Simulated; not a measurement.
# Sr3Y: one candidate structure, part 3 of 4

Where does Sr3Y go from the start given, Cu3Au (L1_2) type (Pm-3m, No. 221)?

DFT r2SCAN, scalar-relativistic, plane waves, PAW.

## Step 4: Full relaxation

input.yaml reads:

```yaml
crystal:
  lattice:
    - [5.7965005952, 0.0, 0.0]
    - [0.0, 5.7965005952, 0.0]
    - [0.0, 0.0, 5.7965005952]
  atoms:
    - { symbol: Sr, position: [0.0, 0.5, 0.5] }
    - { symbol: Sr, position: [0.5, 0.0, 0.5] }
    - { symbol: Sr, position: [0.5, 0.5, 0.0] }
    - { symbol: "Y", position: [0.0, 0.0, 0.0] }
basis:
  ecutwfc: 500
kpoints:
  mp_grid: { grid: [8, 8, 8] }
hamiltonian:
  xc: r2scan
scf:
  occupations: { method: gaussian, width: 0.1 }
output:
  forces: true
  stress: true
  eigenvalues: true
relax:
  adjacent_minimum: "off"
  f_tol: 0.01
  max_steps: 80
  cell: { stress_tol: 0.05 }
```

Launch:

```bash
dft run input.yaml --threads 1 --pin off --max-ram 2560MiB --backend cpu --events-out ev --progress --plain --runs-dir out
```

Log:

```text
Warning: RAYON_NUM_THREADS=1 ignored (pool sized by the plan → 1); use --threads N
Engine: dft, x86_64-unknown-linux-gnu
Pseudopotentials: kind: paw
Pseudopotential: Sr, paw, valence charge 10, recommended cutoff 500 eV (meta_gga), Sr.paw
Pseudopotential: Y, paw, valence charge 11, recommended cutoff 500 eV (meta_gga), Y.paw
Functional definition: r2SCAN
  parameter k0 = 0.174
  parameter k1 = 0.065
  parameter a1 = 4.9479
  exchange = r2scan_x(k0 = k0, k1 = k1, a1 = a1)
  correlation = r2scan_c
Crystal: 4 atoms, lattice volume = 194.759 Å³
Basis set: ecut = 500 eV, 4945 PW (Γ), exchange–correlation on 180×180×180 points (64 copies of the dense FFT grid, shifted against one another)
Bands: 25, of which v1, the nominal top of the filled ones, is band 21 counted from 1 (20 counted from 0)
Symmetry: 48 space group operations
Space group: Pm-3m (ITA 221), of the structure as read, at distance tolerance 5.8e-5 Å
k-points: 35 of 512
Non-local potential: Sr, projectors of the file, l = 0: 3, l = 1: 2, l = 2: 2
Non-local potential: Y, projectors of the file, l = 0: 3, l = 1: 2, l = 2: 2, l = 3: 1
PAW form: soft (Blöchl's): semilocal exchange-correlation on the pseudo side does not see the compensation charge
PAW frozen core: Sr, regenerated for the run's functional (the file was generated under x = pbe(κ = 0.804, μ = 0.2195149727645171), c = pbe(β = 0.06672455060314922))
PAW frozen core: Y, regenerated for the run's functional (the file was generated under x = pbe(κ = 0.804, μ = 0.2195149727645171), c = pbe(β = 0.06672455060314922))
PAW one-centre angular grid: Sr, 302 points (default); XC on 160 Gauss nodes
PAW one-centre angular grid: Y, 590 points (default); XC on 160 Gauss nodes
Initial density: superposition of atomic densities (neutral atoms: chi_scale 0, normalization atom), corrected by the library's trained network
Initial wavefunctions: pseudopotential atomic-orbital guess
Functional: x = r2scan, c = r2scan; τ floored in thin density (d = 2e-4 eV/Å³)
SCF iter   1: F=—  HF=-14524.078214 eV  |F-HF|=—  |Δ(HF+E_count)|=         —  Δρ=5.41e-3  dr2=1.17e-1  dr2_τ=1.23e-2  ethr=1.77e-3  ⟨swp⟩=8.3  Hψ=4547  notcnv=0
preconditioner: auto → Kerker (q_TF=auto, 2.104 Å⁻¹)  [metal: Δε(μ)=0.013 eV  Ē_g=1.887 eV  σ=0.100 eV  W_gap=0.07  n_scr=26 (ndim 8)  ℏωp=8.0 eV  f_vac=0.000  D(μ)=7.50/eV (n_scr^D=56)]
SCF iter   2: F=—  HF=-14524.156264 eV  |F-HF|=—  |Δ(HF+E_count)|=   7.80e-2  Δρ=3.41e-3  dr2=4.09e-2  dr2_τ=1.13e-3  ethr=2.87e-4  ⟨swp⟩=2.7  Hψ=1614  notcnv=0
SCF iter   3: F=—  HF=-14524.156490 eV  |F-HF|=—  |Δ(HF+E_count)|=   2.26e-4  Δρ=8.97e-4  dr2=4.13e-3  dr2_τ=1.10e-4  ethr=9.96e-5  ⟨swp⟩=2.1  Hψ=1476  notcnv=0
SCF iter   4: F=—  HF=-14524.156193 eV  |F-HF|=—  |Δ(HF+E_count)|=   2.96e-4  Δρ=3.48e-4  dr2=7.69e-4  dr2_τ=4.59e-5  ethr=1.01e-5  ⟨swp⟩=2.0  Hψ=1103  notcnv=0
SCF iter   5: F=—  HF=-14524.156172 eV  |F-HF|=—  |Δ(HF+E_count)|=   2.20e-5  Δρ=7.05e-5  dr2=1.01e-5  dr2_τ=9.16e-7  ethr=1.87e-6  ⟨swp⟩=2.0  Hψ=1076  notcnv=0
SCF iter   6: F=—  HF=-14524.156088 eV  |F-HF|=—  |Δ(HF+E_count)|=   8.32e-5  Δρ=1.75e-5  dr2=1.01e-6  dr2_τ=9.09e-8  ethr=2.47e-8  ⟨swp⟩=2.0  Hψ=1632  notcnv=0
SCF iter   7: F=-14524.156089 eV  HF=-14524.156089 eV  |F-HF|=2.65e-8  |Δ(HF+E_count)|=   2.95e-7  Δρ=3.32e-6  dr2=6.40e-8  dr2_τ=2.27e-9  ethr=2.44e-10  ⟨swp⟩=6.6  Hψ=4945  notcnv=0
SCF 1 converged in 7 iterations: F = -14524.156089 eV  dr2 = 6.40e-8
relax step   1: F+E_penalty+E_count = -14524.15608858 eV  Δ(F+E_penalty+E_count) = +0.000e0 eV  max|allowed force component| = 1.686e-29 eV/Å  Δτ_max = 0.0000 Å  P = +0.191 GPa  Ω = 194.759 Å³  (7 SCF iters, dr2 threshold 1.00e-7 eV, accepted)
Crystal: 4 atoms, lattice volume = 195.920 Å³
Initial density: handed on by an earlier stage of this run
Initial wavefunctions: those handed on with the density
iter 1 solved again at ethr=4.81e-8 eV; its pass at ethr=3.10e-3 eV (dr2=1.97e-5 eV) is discarded
SCF iter   1: F=—  HF=-14524.155121 eV  |F-HF|=—  |Δ(HF+E_count)|=         —  Δρ=1.14e-4  dr2=2.02e-5  dr2_τ=5.91e-4  ethr=4.81e-8  ⟨swp⟩=3.7  Hψ=5938  notcnv=0
preconditioner: auto → Kerker (q_TF=auto, 2.102 Å⁻¹)  [metal: Δε(μ)=0.005 eV  Ē_g=1.813 eV  σ=0.100 eV  W_gap=0.03  n_scr=26 (ndim 8)  ℏωp=8.0 eV  f_vac=0.000  D(μ)=8.19/eV (n_scr^D=80)]
SCF iter   2: F=—  HF=-14524.157040 eV  |F-HF|=—  |Δ(HF+E_count)|=   1.92e-3  Δρ=6.15e-5  dr2=2.66e-5  dr2_τ=1.23e-6  ethr=4.81e-8  ⟨swp⟩=3.0  Hψ=1796  notcnv=0
SCF iter   3: F=—  HF=-14524.157039 eV  |F-HF|=—  |Δ(HF+E_count)|=   1.09e-6  Δρ=3.98e-5  dr2=8.65e-6  dr2_τ=1.07e-7  ethr=4.81e-8  ⟨swp⟩=2.0  Hψ=963  notcnv=0
SCF iter   4: F=—  HF=-14524.157040 eV  |F-HF|=—  |Δ(HF+E_count)|=   3.70e-7  Δρ=1.06e-5  dr2=3.21e-7  dr2_τ=6.88e-8  ethr=2.11e-8  ⟨swp⟩=3.0  Hψ=1479  notcnv=0
SCF iter   5: F=—  HF=-14524.157040 eV  |F-HF|=—  |Δ(HF+E_count)|=   1.23e-7  Δρ=5.29e-6  dr2=1.43e-7  dr2_τ=5.33e-9  ethr=2.22e-10  ⟨swp⟩=7.0  Hψ=4190  notcnv=0
SCF iter   6: F=-14524.157040 eV  HF=-14524.157040 eV  |F-HF|=1.11e-8  |Δ(HF+E_count)|=  2.91e-11  Δρ=1.89e-6  dr2=2.02e-8  dr2_τ=6.36e-10  ethr=2.22e-10  ⟨swp⟩=5.1  Hψ=2856  notcnv=0
SCF 2 converged in 6 iterations: F = -14524.157040 eV  dr2 = 2.02e-8
relax step   2: F+E_penalty+E_count = -14524.15703978 eV  Δ(F+E_penalty+E_count) = -9.512e-4 eV  max|allowed force component| = 3.261e-29 eV/Å  Δτ_max = 0.0000 Å  P = +0.096 GPa  Ω = 195.920 Å³  energy of the carried Pulay correction = -8.739e-5 eV  (6 SCF iters, dr2 threshold 9.09e-8 eV, accepted)
Crystal: 4 atoms, lattice volume = 197.117 Å³
iter 1 solved again at ethr=5.10e-8 eV; its pass at ethr=3.10e-3 eV (dr2=2.09e-5 eV) is discarded
SCF iter   1: F=—  HF=-14524.155296 eV  |F-HF|=—  |Δ(HF+E_count)|=         —  Δρ=1.14e-4  dr2=2.11e-5  dr2_τ=6.21e-4  ethr=5.10e-8  ⟨swp⟩=3.7  Hψ=5954  notcnv=0
preconditioner: auto → Kerker (q_TF=auto, 2.100 Å⁻¹)  [metal: Δε(μ)=0.010 eV  Ē_g=1.806 eV  σ=0.100 eV  W_gap=0.05  n_scr=26 (ndim 8)  ℏωp=7.9 eV  f_vac=0.000  D(μ)=8.07/eV (n_scr^D=80)]
SCF iter   2: F=—  HF=-14524.157311 eV  |F-HF|=—  |Δ(HF+E_count)|=   2.02e-3  Δρ=6.33e-5  dr2=2.90e-5  dr2_τ=1.26e-6  ethr=5.10e-8  ⟨swp⟩=3.0  Hψ=1795  notcnv=0
SCF iter   3: F=—  HF=-14524.157310 eV  |F-HF|=—  |Δ(HF+E_count)|=   1.33e-6  Δρ=4.04e-5  dr2=9.02e-6  dr2_τ=1.18e-7  ethr=5.10e-8  ⟨swp⟩=2.0  Hψ=969  notcnv=0
SCF iter   4: F=—  HF=-14524.157310 eV  |F-HF|=—  |Δ(HF+E_count)|=   3.38e-7  Δρ=1.10e-5  dr2=3.49e-7  dr2_τ=7.74e-8  ethr=2.20e-8  ⟨swp⟩=2.9  Hψ=1480  notcnv=0
SCF iter   5: F=—  HF=-14524.157310 eV  |F-HF|=—  |Δ(HF+E_count)|=   1.30e-7  Δρ=5.72e-6  dr2=1.71e-7  dr2_τ=6.49e-9  ethr=8.52e-10  ⟨swp⟩=3.0  Hψ=1680  notcnv=0
SCF iter   6: F=—  HF=-14524.157310 eV  |F-HF|=—  |Δ(HF+E_count)|=  7.64e-11  Δρ=2.12e-6  dr2=2.63e-8  dr2_τ=8.81e-10  ethr=4.16e-10  ⟨swp⟩=2.0  Hψ=990  notcnv=0
SCF iter   7: F=-14524.157310 eV  HF=-14524.157310 eV  |F-HF|=6.49e-10  |Δ(HF+E_count)|=  6.00e-11  Δρ=6.46e-7  dr2=1.86e-9  dr2_τ=6.21e-11  ethr=5.65e-11  ⟨swp⟩=5.2  Hψ=3070  notcnv=0
SCF 3 converged in 7 iterations: F = -14524.157310 eV  dr2 = 1.86e-9
relax step   3: F+E_penalty+E_count = -14524.15731002 eV  Δ(F+E_penalty+E_count) = -2.702e-4 eV  max|allowed force component| = 1.538e-29 eV/Å  Δτ_max = 0.0000 Å  P = +0.000 GPa  Ω = 197.117 Å³  energy of the carried Pulay correction = -1.770e-4 eV  (7 SCF iters, dr2 threshold 2.32e-8 eV, accepted)
Initial wavefunctions: pseudopotential atomic-orbital guess (no wavefunctions were taken with the density)
iter 1 solved again at ethr=4.57e-7 eV; its pass at ethr=3.10e-3 eV (dr2=1.87e-4 eV) is discarded
SCF iter   1: F=—  HF=-14524.157568 eV  |F-HF|=—  |Δ(HF+E_count)|=         —  Δρ=1.32e-5  dr2=4.06e-8  dr2_τ=2.62e-7  ethr=4.57e-7  ⟨swp⟩=3.7  Hψ=7271  notcnv=0
eigensolver tolerance schedule: the retry pair's looser diagonalisation over-reported the residual by 4614.47 of it (diagonalisation noise at 2.12 of the residual, at the tolerance the schedule requests for it); recorded, not acted on — ethr = c·dr2/N_el stays at c = 1.0e-1
preconditioner: auto → Kerker (q_TF=auto, 2.100 Å⁻¹)  [metal: Δε(μ)=0.005 eV  Ē_g=1.811 eV  σ=0.100 eV  W_gap=0.03  n_scr=26 (ndim 8)  ℏωp=7.9 eV  f_vac=0.000  D(μ)=8.13/eV (n_scr^D=80)]
SCF iter   2: F=—  HF=-14524.157481 eV  |F-HF|=—  |Δ(HF+E_count)|=   8.73e-5  Δρ=6.74e-6  dr2=1.05e-8  dr2_τ=1.88e-8  ethr=9.90e-11  ⟨swp⟩=3.8  Hψ=2464  notcnv=0
SCF iter   3: F=—  HF=-14524.157481 eV  |F-HF|=—  |Δ(HF+E_count)|=   4.28e-8  Δρ=1.27e-6  dr2=1.30e-9  dr2_τ=8.39e-10  ethr=2.55e-11  ⟨swp⟩=2.0  Hψ=1545  notcnv=0
SCF iter   4: F=—  HF=-14524.157481 eV  |F-HF|=—  |Δ(HF+E_count)|=  9.39e-10  Δρ=2.21e-7  dr2=2.07e-10  dr2_τ=2.16e-11  ethr=3.17e-12  ⟨swp⟩=2.6  Hψ=1356  notcnv=0
SCF iter   5: F=-14524.157481 eV  HF=-14524.157481 eV  |F-HF|=1.27e-11  |Δ(HF+E_count)|=  1.82e-11  Δρ=4.33e-8  dr2=5.34e-12  dr2_τ=2.26e-13  ethr=1.00e-12  ⟨swp⟩=6.2  Hψ=3835  notcnv=0
SCF 4 converged in 5 iterations: F = -14524.157481 eV  dr2 = 5.34e-12
relax step   4: F+E_penalty+E_count = -14524.15748055 eV  Δ(F+E_penalty+E_count) = -1.705e-4 eV  max|allowed force component| = 3.839e-29 eV/Å  Δτ_max = 0.0000 Å  P = +0.001 GPa  Ω = 197.117 Å³  stress off target by 6.87e-4 GPa  SCF on the basis re-selected at this cell (its energy is not comparable with the rows above)  (5 SCF iters)
basis re-selected at this cell: Δ(F+E_penalty+E_count) = -1.705e-4 eV, ΔP = +0.000 GPa vs the last step (what re-selecting the basis moved, of the pressure what is left beyond the Pulay correction that the steps carried, after the strain that the cell walked since its last selection, with what the two solves' SCF thresholds leave and, on support functions, any second-order correction that the steps lacked; it is no measure of the basis error at this ecutwfc). This SCF's stress stands 6.87e-4 GPa from its target on what of the cell is left free (relax.cell.stress_tol is 5.00e-2 GPa) and its largest allowed force component is 3.84e-29 eV/Å (relax.f_tol is 1.00e-2 eV/Å): within both
SCF converged after 5 iterations
Free energy (F): -14524.157481 eV
Harris-Foulkes:  -14524.157481 eV  (|F-HF|=1.27e-11)
Internal energy: -14524.116813 eV  (E = F + TS)
E sigma→0 (E₀):  -14524.137147 eV
Entropy (-TS):   -0.040668 eV (-10.167 meV/atom)
Fermi energy:    5.823956 eV
--- Per-component energies (eV) ---
  E_band       = -581.199829
  E_kinetic    = 1027.678242
  E_local      = -2978.093892  (includes V_loc(G=0)·N_el)
  E_nonlocal   = 655.972923
  E_hartree    = 794.915057
  E_xc         = -649.588311
  E_vxc        = -742.139647  (∫ρ·V_xc dr)
  E_paw        = -10988.638791  (= ΣΔE_a)
  E_vpaw       = -174.437407  (= ΣTr[D̂ρ^β])
  E_aug_tail   = 0.000001  (compensation charges beyond the density's cutoff)
  E_vtau       = 39.989860  (kinetic-family band-sum trace: ∫τ·v_τ [+ j·A + Jᵃ·Aᵃ] dr)
  E_ewald      = -2385.769978
  E_core_change = -0.592063  (= ΣΔE_core)
  E_smearing   = -0.040668  (= −TS)
  E_closure    = 0.000000  (closes the sum)
  Σ components = -14524.157481   (vs F -14524.157481, Δ=0.00e0)
--- Forces (eV/Å), atoms counted from 1 ---
  atom   1  Sr     0.00000000    -0.00000000     0.00000000
  atom   2  Sr     0.00000000     0.00000000     0.00000000
  atom   3  Sr     0.00000000     0.00000000     0.00000000
  atom   4  Y      0.00000000    -0.00000000     0.00000000
  max |Σ_I F_I| component: 8.21e-29 eV/Å
--- Stress (GPa, compression-positive) ---
        0.000687      -0.000000       0.000000
       -0.000000       0.000687       0.000000
        0.000000       0.000000       0.000687
  P = ⅓ Tr σ = 0.0007 GPa (0.007 kbar)
--- Band table (eV; the first three rows and the last of 35) ---
  k-point 0: bands = ["-39.9304", "-31.7711", "-31.7460", "-31.7460", "-19.1797", "-19.1797", "-19.1797", "-13.2507", "-13.2507", "-13.2507", "-13.0984", "-13.0984", "-13.0984", "-13.0493", "-13.0493", "-13.0493", "1.7099", "4.9008", "4.9008", "4.9557", "5.8657", "5.8657", "5.8657", "6.9653", "6.9653"]
  k-point 1: bands = ["-39.9304", "-31.7703", "-31.7468", "-31.7460", "-19.1798", "-19.1797", "-19.1797", "-13.2467", "-13.2467", "-13.2442", "-13.0998", "-13.0998", "-13.0989", "-13.0577", "-13.0522", "-13.0522", "1.8058", "4.7863", "4.9716", "5.0271", "5.8907", "5.8907", "5.9140", "6.9051", "6.9051"]
  k-point 2: bands = ["-39.9304", "-31.7679", "-31.7492", "-31.7460", "-19.1800", "-19.1796", "-19.1796", "-13.2359", "-13.2359", "-13.2253", "-13.1045", "-13.1045", "-13.1003", "-13.0810", "-13.0589", "-13.0589", "2.0867", "4.3815", "5.1607", "5.2794", "5.9637", "5.9637", "6.0504", "6.7530", "6.7530"]
  k-point 34: bands = ["-39.9303", "-31.7543", "-31.7543", "-31.7543", "-19.1808", "-19.1808", "-19.1808", "-13.3456", "-13.2048", "-13.2048", "-13.2048", "-13.0831", "-13.0831", "-13.0314", "-13.0314", "-13.0314", "4.1713", "4.6214", "4.6214", "4.6214", "5.7750", "5.7750", "5.7750", "6.0156", "7.1066"]
--- Relaxed structure (3 steps of the walk, 3 accepted, 1 SCFs on fresh bases) ---
  F+E_penalty+E_count = -14524.15748055 eV   max|allowed force component| = 3.839e-29 eV/Å   (the final SCF, on the basis selected at the relaxed cell)
  cell:  # Å, volume = 197.1173 Å³
    - [5.8198023024070356, 3.209883240645393e-35, -2.0543252740130515e-33]
    - [3.209883240645393e-35, 5.8198023024070356, 0.0]
    - [-2.0543252740130515e-33, 0.0, 5.8198023024070356]
  atoms:
    - { symbol: Sr, position: [-1.0383042281800765e-36, 0.49999999999999994, 0.49999999999999994] }
    - { symbol: Sr, position: [0.49999999999999994, -3.5150924383939617e-37, 0.49999999999999994] }
    - { symbol: Sr, position: [0.49999999999999994, 0.49999999999999994, 6.489401425757786e-37] }
    - { symbol: Y, position: [-1.0383042278451322e-36, 1.0274885588105543e-37, 1.2978802852321515e-37] }
```

It took 2.7 min on 1 thread of Intel Xeon Platinum 8259CL at 2.50GHz (Skylake/Cascade Lake), shared host; peak memory 0.94 GiB.

The steps of the relaxation:

| step | E - E(step 1) (eV/cell) | largest force component (eV/Å) | pressure (GPa) | volume (Å³) |
| --- | --- | --- | --- | --- |
| 1 | 0.0000 | 0.0000 | 0.19 | 194.76 |
| 2 | -0.0010 | 0.0000 | 0.10 | 195.92 |
| 3 | -0.0012 | 0.0000 | 0.00 | 197.12 |
| 4 | -0.0014 | 0.0000 | 0.00 | 197.12 |

Step 1 is the start. Step 4 repeats the geometry before it on a plane-wave basis chosen anew for that cell, so its energy need not be comparable with the rows above.

|  | before | after | change |
| --- | --- | --- | --- |
| a (Å) | 5.797 | 5.820 | +0.4 % |
| b (Å) | 5.797 | 5.820 | +0.4 % |
| c (Å) | 5.797 | 5.820 | +0.4 % |
| volume (Å³/atom) | 48.69 | 49.28 | +1.2 % |
| shortest distance (Å) | 4.099 | 4.115 | +0.4 % |
| space group (0.01 Å) | Pm-3m | Pm-3m | same |

Forces and stress were held to the start's 48 operations: a distortion of lower symmetry was not tested.

## Step 5: Changed: dr2_threshold 1.0e-08

input.yaml reads:

```yaml
crystal:
  lattice:
    - [5.8198023024, 0.0, 0.0]
    - [0.0, 5.8198023024, 0.0]
    - [0.0, 0.0, 5.8198023024]
  atoms:
    - { symbol: Sr, position: [0.0, 0.5, 0.5] }
    - { symbol: Sr, position: [0.5, 0.0, 0.5] }
    - { symbol: Sr, position: [0.5, 0.5, 0.0] }
    - { symbol: "Y", position: [0.0, 0.0, 0.0] }
basis:
  ecutwfc: 500
kpoints:
  mp_grid: { grid: [8, 8, 8] }
hamiltonian:
  xc: r2scan
scf:
  occupations: { method: gaussian, width: 0.1 }
  convergence: { dr2_threshold: 1.0e-08 }
output:
  forces: true
  eigenvalues: true
  stress: true
```

Launch:

```bash
dft run input.yaml --threads 1 --pin off --max-ram 2560MiB --backend cpu --events-out ev --progress --plain --runs-dir out
```

Log, shortened:

```text
Warning: output.stress: scf.convergence.dr2_threshold = 1e-8 eV is looser than the 4e-10 eV advised for a printed stress (1e-10 eV for each atom of the cell: 4). What an SCF threshold leaves in a stress goes as its square root, and in the free energy as the threshold itself, and one [...]
Warning: RAYON_NUM_THREADS=1 ignored (pool sized by the plan → 1); use --threads N
[...]
Pseudopotentials: kind: paw
Pseudopotential: Sr, paw, valence charge 10, recommended cutoff 500 eV (meta_gga), Sr.paw
Pseudopotential: Y, paw, valence charge 11, recommended cutoff 500 eV (meta_gga), Y.paw
[...]
E sigma→0 (E₀):  -14524.137147 eV
Entropy (-TS):   -0.040668 eV (-10.167 meV/atom)
Fermi energy:    5.823958 eV
[...]
--- Forces (eV/Å), atoms counted from 1 ---
  atom   1  Sr     0.00000000     0.00000000     0.00000000
  atom   2  Sr    -0.00000000    -0.00000000     0.00000000
  atom   3  Sr    -0.00000000     0.00000000     0.00000000
  atom   4  Y     -0.00000000    -0.00000000    -0.00000000
[...]
--- Stress (GPa, compression-positive) ---
        0.000688       0.000000       0.000000
        0.000000       0.000688       0.000000
       -0.000000       0.000000       0.000688
  P = ⅓ Tr σ = 0.0007 GPa (0.007 kbar)
--- Band table (eV; the first three rows and the last of 35) ---
[... band rows left out ...]
[...]
```

It took 34 s on 1 thread of Intel Xeon Platinum 8259CL at 2.50GHz (Skylake/Cascade Lake), shared host; peak memory 0.92 GiB.

| run | ending | energy change | pressure (GPa) | gap (eV) | force (eV/Å) | cycles | time |
| --- | --- | --- | --- | --- | --- | --- | --- |
| step 4 | converged | 0 | 0.0 | 0.00 | 0.00 | - | 2.7 min |
| variant | converged | 0.0 meV/atom | 0.0 | 0.00 | 0.00 | 9 | 34 s |

Same state: the changed convergence setting leaves the energy within 0.5 meV/atom.

## Step 6: Reference for the rattle test

input.yaml reads:

```yaml
crystal:
  lattice:
    - [0.0, 5.8198023024, 0.0]
    - [0.0, 0.0, 5.8198023024]
    - [11.6396046048, 0.0, 0.0]
  atoms:
    - { symbol: Sr, position: [0.5, 0.5, 0.5] }
    - { symbol: Sr, position: [0.5, 0.5, 1.0] }
    - { symbol: Sr, position: [1.0, 0.5, 0.25] }
    - { symbol: Sr, position: [1.0, 0.5, 0.75] }
    - { symbol: Sr, position: [0.5, 0.0, 0.25] }
    - { symbol: Sr, position: [0.5, 0.0, 0.75] }
    - { symbol: "Y", position: [0.0, 0.0, 0.5] }
    - { symbol: "Y", position: [0.0, 0.0, 1.0] }
basis:
  ecutwfc: 500
kpoints:
  mp_grid: { grid: [4, 4, 2] }
hamiltonian:
  xc: r2scan
scf:
  occupations: { method: gaussian, width: 0.1 }
output:
  forces: true
  stress: true
  eigenvalues: true
```

Launch:

```bash
dft run input.yaml --threads 1 --pin off --max-ram 2560MiB --backend cpu --events-out ev --progress --plain --runs-dir out
```

Log, shortened:

```text
Warning: RAYON_NUM_THREADS=1 ignored (pool sized by the plan → 1); use --threads N
[...]
Pseudopotentials: kind: paw
Pseudopotential: Sr, paw, valence charge 10, recommended cutoff 500 eV (meta_gga), Sr.paw
Pseudopotential: Y, paw, valence charge 11, recommended cutoff 500 eV (meta_gga), Y.paw
Functional definition: r2SCAN
[...]
Crystal: 8 atoms, lattice volume = 394.235 Å³
[...]
  atom   5  Sr     0.00000000     0.00000000     0.00000000
  atom   6  Sr     0.00000000     0.00000000     0.00000000
  atom   7  Y      0.00000000     0.00000000     0.00000000
  atom   8  Y      0.00000000     0.00000000     0.00000000
[...]
--- Stress (GPa, compression-positive) ---
        0.024727       0.000000       0.000000
        0.000000       0.024729      -0.000000
        0.000000       0.000000       0.024729
  P = ⅓ Tr σ = 0.0247 GPa (0.247 kbar)
--- Band table (eV; the first three rows and the last of 12) ---
[...]
```

Wall time 69 s (1 thread of Intel Xeon Platinum 8259CL at 2.50GHz (Skylake/Cascade Lake), shared host); peak memory 1.4 GiB.

The cell is 2 times the relaxed one, so that distortions of longer period can show.

(Part 3 of 4 ends here.)
